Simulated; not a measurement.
Write a Python script for the program through its Python package that makes a ladder of methods at one geometry of BSn (charge +1). Use (for the species named): MP2, def2-SVP basis, multiplicity 3. The script varies method: mp2, ccsd, ccsd_t, bccd_t.

| atom | x (Å) | y (Å) | z (Å) |
| --- | --- | --- | --- |
| Sn | 0.0000 | 0.0000 | 0.0000 |
| B | 0.0000 | 0.0000 | 2.2650 |

`run_methods.py`:
```python
'''One geometry of BSn(+), method by method.'''

import logging
import sys

import dft as az

logging.basicConfig(stream=sys.stdout, format='%(name)s: %(message)s')
log = logging.getLogger('bsn')
log.setLevel(logging.INFO)

BASIS = 'def2-SVP'
CHARGE = 1

GEOMETRY = '''
Sn    0.00000    0.00000    0.00000
B     0.00000    0.00000    2.26500
'''

bsn = az.Crystal.molecule()
for line in GEOMETRY.strip().splitlines():
    symbol, *xyz = line.split()
    bsn = bsn.atom(symbol, [float(v) for v in xyz])

calc = (
    bsn.calculation()
    .basis(gaussian=BASIS)
    .charge(CHARGE)
    .spin('collinear', total=2)
)

methods = ['mp2', 'ccsd', 'ccsd_t', 'bccd_t']
reports = [calc.correlation(m).run(threads=1, backend='cpu').report for m in methods]
log.info(f'Hartree-Fock reference {reports[0]["reference_energy_ev"] / 27.211386246:.6f} Ha')
best = reports[-1]['free_energy_ev'] - reports[-1]['reference_energy_ev']
for method, each in zip(methods, reports):
    gained = each['free_energy_ev'] - each['reference_energy_ev']
    log.info(f'{method:8s} total {each["free_energy_ev"] / 27.211386246:.6f} Ha  correlation {gained:9.4f} eV  ({100 * gained / best:.1f} % of the last)')
```

Running `python run_methods.py` prints:
```text
bsn: Hartree-Fock reference -237.626284 Ha
bsn: mp2      total -237.726449 Ha  correlation   -2.7256 eV  (73.1 % of the last)
bsn: ccsd     total -237.757590 Ha  correlation   -3.5730 eV  (95.8 % of the last)
bsn: ccsd_t   total -237.763150 Ha  correlation   -3.7243 eV  (99.9 % of the last)
bsn: bccd_t   total -237.763311 Ha  correlation   -3.7287 eV  (100.0 % of the last)
```

Total energies depend on the basis set; only differences at equal settings carry meaning. The geometry is a force-field or estimated start, not a minimum of this method, and the basis set is short of its limit. A lower total doesn't mark the better method: functionals have no common bound, and MP2 and coupled cluster aren't variational. def2 sets replace the cores of elements past krypton by effective core potentials. The run takes the species as open-shell (spin multiplicity 3), which needn't be its ground state. Inner cores stay frozen; a filled d shell under the valence of the heavier atoms is correlated with it. The spin state was assumed, and another may lie lower. Run time: 39 s on 1 thread of Arm Neoverse V1 (shared host), peak memory 0.19 GiB.
